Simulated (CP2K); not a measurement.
# CH4INSi (SMILES [H]/N=C(\[SiH3])I): PM3

What is the energy difference between two shapes of CH4INSi at PM3? 

Program for the calculation: CP2K 2026.2.

6 further runs of the same task are left out: 2 that didn't finish, 4 set aside as unsound or not needed.

## Step 1: The structure to begin with

CH4INSi has 8 atoms, charge 0, and is taken as a singlet. SMILES: `[H]/N=C(\[SiH3])I`. Geometry: relaxed at GFN2-xTB.

Bond lengths: N1–C2 1.245 Å, C2–Si3 1.910 Å, C2–I4 2.155 Å, N1–H5 1.015 Å, Si3–H6 1.458 Å, Si3–H7 1.458 Å, Si3–H8 1.464 Å. Angles: N1–C2–Si3 132.7°, N1–C2–I4 114.7°, Si3–C2–I4 112.6°, C2–N1–H5 116.7°, C2–Si3–H6 106.0°, C2–Si3–H7 105.9°, C2–Si3–H8 106.3°, H6–Si3–H7 113.1°, H6–Si3–H8 112.4°, H7–Si3–H8 112.4°.

## Step 2: Energy and forces at PM3

run.inp

```
&GLOBAL
  PROJECT run
  RUN_TYPE ENERGY_FORCE
  PRINT_LEVEL MEDIUM
&END

&FORCE_EVAL
  METHOD QS
  &DFT
    &QS
      METHOD PM3
      EPS_DEFAULT 1.0E-10
      &SE
        &COULOMB
          CUTOFF [angstrom] 50
          RC_RANGE [angstrom] 0
        &END
        &EXCHANGE
          CUTOFF [angstrom] 50
          RC_RANGE [angstrom] 0
        &END
      &END
    &END
    &POISSON
      PERIODIC NONE
      POISSON_SOLVER ANALYTIC
    &END
    &SCF
      SCF_GUESS ATOMIC
      EPS_SCF 1.0E-07
      MAX_SCF 150
      ADDED_MOS 2
      &DIAGONALIZATION
        ALGORITHM STANDARD
      &END
      &MIXING
        METHOD DIRECT_P_MIXING
        ALPHA 0.4
      &END
    &END
    &PRINT
      &MOMENTS
        PERIODIC F
        REFERENCE COM
        MAX_MOMENT 1
      &END
      &MO ON
        ENERGIES T
        OCCUPATION_NUMBERS T
        NDIGITS 6
        &EACH
          QS_SCF 0
        &END
        ADD_LAST NUMERIC
      &END
      &HIRSHFELD OFF
      &END
    &END
  &END
  &SUBSYS
    &CELL
      ABC 15.5 15.9 15.2
      PERIODIC NONE
    &END
    &COORD
      N     -0.444340     1.566650    -0.916030
      C     -0.494860     0.370920    -0.572060
      Si     0.510530    -0.660410     0.681740
      I     -2.006590    -0.791260    -1.575280
      H      0.258720     2.141630    -0.463000
      H      1.142040    -1.725140    -0.088690
      H     -0.453360    -1.155320     1.657370
      H      1.487860     0.252930     1.275930
    &END
    &TOPOLOGY
      &CENTER_COORDINATES
      &END
    &END
  &END
  &PRINT
    &FORCES ON
    &END
  &END
&END
```

Started as:

```sh
OMP_NUM_THREADS=1 cp2k.psmp run.inp > run.out
```

Log:

```text
CP2K| version string:                                       CP2K version 2026.2
[...]
 GLOBAL| Method name                                                        CP2K
[...]
 GLOBAL| Run type                                                   ENERGY_FORCE
[...]
                             - Atoms:                                          8
[...]
                             - Spherical basis functions:                     20
[...]
 Number of electrons:                                                         24
[...]
     1 P_Mix/Diag. 0.40E+00    0.0     0.80175278       -21.5982975516 -2.16E+01
[...]
    22 DIIS/Diag.  0.56E-07    0.0     0.00000008       -25.8163650916  1.07E-13
  *** SCF run converged in    22 steps ***
  Core-core repulsion energy [eV]:                           1190.13054445574289
  Core Hamiltonian energy [eV]:                             -1124.97339444359909
  Two-electron integral energy [eV]:                        -1535.31234060160887
  Electronic energy [eV]:                                   -1892.62956474440352
  Total energy [eV]:                                         -702.49902028866052
  Atomic reference energy [eV]:                               704.39609324375863
  Heat of formation [kcal/mol]:                                43.74754508775088
[...]
 SE_DIPOLE| Moment [Debye]         -3.19049879      -0.72982348      -2.67545847
 SE_DIPOLE| Derivative [a.u.]       0.00000000       0.00000000       0.00000000
 ENERGY| Total FORCE_EVAL ( QS ) energy [hartree]            -25.816365091604936
 FORCES| Atomic forces [hartree/bohr]
 FORCES|   Atom     x               y               z               |f|
 FORCES|      1  1.19659799E-02  6.71739438E-03  8.65119513E-03   1.62219370E-02
 FORCES|      2 -1.29846847E-02 -3.01000405E-02 -2.16898651E-03   3.28529904E-02
 FORCES|      3 -2.11752627E-02  1.29326162E-02 -2.35460049E-02   3.42061202E-02
 FORCES|      4  2.99418038E-02  2.50386496E-02  1.92465919E-02   4.35186959E-02
 FORCES|      5 -1.56665262E-02 -5.93942157E-03 -1.22752249E-02   2.07701208E-02
 FORCES|      6  5.58327719E-03 -7.26534436E-03 -1.00325416E-03   9.21763158E-03
 FORCES|      7 -2.37192822E-03 -4.42618984E-03  7.76726067E-03   9.24919122E-03
 FORCES|      8  4.70734093E-03  3.04233606E-03  3.32842275E-03   6.51868586E-03
 FORCES| Sum     4.57966998E-16  1.08246745E-15  5.06539255E-16
 FORCES| Total atomic force                                       1.27986389E-15
[...]
```

Wall time 0.28 s (1 thread of Arm Neoverse V1, shared host).

## Step 3: The distorted shape

job.inp

```
&GLOBAL
  PROJECT_NAME job
  RUN_TYPE ENERGY_FORCE
  PRINT_LEVEL MEDIUM
&END GLOBAL

&FORCE_EVAL
  METHOD Quickstep
  &DFT
    CHARGE 0
    MULTIPLICITY 1
    # Quickstep
    &QS
      METHOD PM3
      EPS_DEFAULT 1.0E-10
      &SE
        &COULOMB
          CUTOFF [angstrom] 50
          RC_RANGE [angstrom] 0
        &END COULOMB
        &EXCHANGE
          CUTOFF [angstrom] 50
          RC_RANGE [angstrom] 0
        &END EXCHANGE
      &END SE
    &END QS
    # isolated system
    &POISSON
      PERIODIC NONE
      POISSON_SOLVER ANALYTIC
    &END POISSON
    &SCF
      SCF_GUESS ATOMIC
      EPS_SCF 1.0E-07
      MAX_SCF 150
      ADDED_MOS 2
      &DIAGONALIZATION
        ALGORITHM STANDARD
      &END DIAGONALIZATION
      &MIXING
        METHOD DIRECT_P_MIXING
        ALPHA 0.4
      &END MIXING
    &END SCF
    # extra output
    &PRINT
      &MOMENTS
        PERIODIC F
        REFERENCE COM
        MAX_MOMENT 1
      &END MOMENTS
      &MO ON
        ENERGIES T
        OCCUPATION_NUMBERS T
        NDIGITS 6
        &EACH
          QS_SCF 0
        &END EACH
        ADD_LAST NUMERIC
      &END MO
      &HIRSHFELD OFF
      &END HIRSHFELD
    &END PRINT
  &END DFT
  # structure
  &SUBSYS
    # vacuum box
    &CELL
      ABC [angstrom] 15.5 15.9 15.2
      PERIODIC NONE
    &END CELL
    &COORD
      N     -0.399049     1.519788    -0.721235
      C     -0.523265     0.271821    -0.324239
      Si     0.427008    -0.613973     0.714570
      I     -2.044350    -0.789346    -1.509359
      H      0.240146     2.193052    -0.619820
      H      1.246832    -1.671073    -0.133022
      H     -0.515359    -1.294058     1.713043
      H      1.470048     0.287251     1.154678
    &END COORD
    &TOPOLOGY
      &CENTER_COORDINATES
      &END CENTER_COORDINATES
    &END TOPOLOGY
  &END SUBSYS
  # extra output
  &PRINT
    &FORCES ON
    &END FORCES
  &END PRINT
&END FORCE_EVAL
```

Started as:

```sh
OMP_NUM_THREADS=1 cp2k.psmp -i job.inp > job.out 2>&1
```

Log:

```text
CP2K| version string:                                       CP2K version 2026.2
[...]
 GLOBAL| Method name                                                        CP2K
[...]
 GLOBAL| Run type                                                   ENERGY_FORCE
[...]
                             - Atoms:                                          8
[...]
                             - Spherical basis functions:                     20
[...]
 Number of electrons:                                                         24
[...]
     1 P_Mix/Diag. 0.40E+00    0.0     0.80113783       -21.6144924897 -2.16E+01
[...]
    24 DIIS/Diag.  0.48E-07    0.0     0.00000009       -25.7870100178  7.11E-15
  *** SCF run converged in    24 steps ***
  Core-core repulsion energy [eV]:                           1194.30991548326597
  Core Hamiltonian energy [eV]:                             -1126.26983047968656
  Two-electron integral energy [eV]:                        -1539.48062622191924
  Electronic energy [eV]:                                   -1896.01014359064584
  Total energy [eV]:                                         -701.70022810737998
  Atomic reference energy [eV]:                               704.39609324375863
  Heat of formation [kcal/mol]:                                62.16813185137582
[...]
 SE_DIPOLE| Moment [Debye]         -3.24183915      -1.37970520      -2.46555889
 SE_DIPOLE| Derivative [a.u.]       0.00000000       0.00000000       0.00000000
 ENERGY| Total FORCE_EVAL ( QS ) energy [hartree]            -25.787010017805962
 FORCES| Atomic forces [hartree/bohr]
 FORCES|   Atom     x               y               z               |f|
 FORCES|      1 -6.76872936E-02 -1.39445295E-01  3.16463515E-04   1.55005355E-01
 FORCES|      2 -2.28346221E-02  1.29210720E-01 -8.48975552E-02   1.56283157E-01
 FORCES|      3  2.05410665E-02 -6.37417437E-02  1.19490164E-02   6.80273790E-02
 FORCES|      4  3.08987235E-02  2.60514705E-02  2.75122381E-02   4.88910368E-02
 FORCES|      5  3.35104733E-02  2.67486092E-02  1.82279102E-02   4.65907354E-02
 FORCES|      6 -1.37323310E-02  1.14875421E-02  1.42580962E-02   2.28874167E-02
 FORCES|      7  1.33066805E-02  3.87054756E-03 -5.82623168E-04   1.38704122E-02
 FORCES|      8  5.99730267E-03  5.81814888E-03  1.32164539E-02   1.56362767E-02
 FORCES| Sum    -5.55111512E-17 -2.84494650E-16 -4.61436445E-16
 FORCES| Total atomic force                                       5.44924111E-16
[...]
```

It took 0.28 s on 1 thread of Arm Neoverse V1, shared host.

## Step 4: Summary of results

Level: PM3.

```
                                                  quantity          value
                                 first shape: total energy   -25.81637 Eh
                                first shape: dipole moment         4.23 D
                                  first shape: HOMO energy       -8.99 eV
                                  first shape: LUMO energy       -0.91 eV
                                first shape: HOMO–LUMO gap        8.08 eV
    first shape: heat of formation at this unrelaxed shape  43.7 kcal/mol
                     first shape: largest force on an atom     2.238 eV/Å
                             distorted shape: total energy   -25.78701 Eh
                            distorted shape: dipole moment         4.30 D
                              distorted shape: HOMO energy       -8.95 eV
                              distorted shape: LUMO energy       -0.94 eV
                            distorted shape: HOMO–LUMO gap        8.02 eV
distorted shape: heat of formation at this unrelaxed shape  62.2 kcal/mol
                 distorted shape: largest force on an atom     8.036 eV/Å
                    energy change with the atoms displaced       0.799 eV
```

What this shows: With the atoms displaced the energy rises by 0.80 eV (77.1 kJ/mol). The first shape isn't relaxed at this level, so the change isn't measured from a minimum. The largest force (first shape) is 2.24 eV/Å: the shape isn't a stationary point for this species at this level.
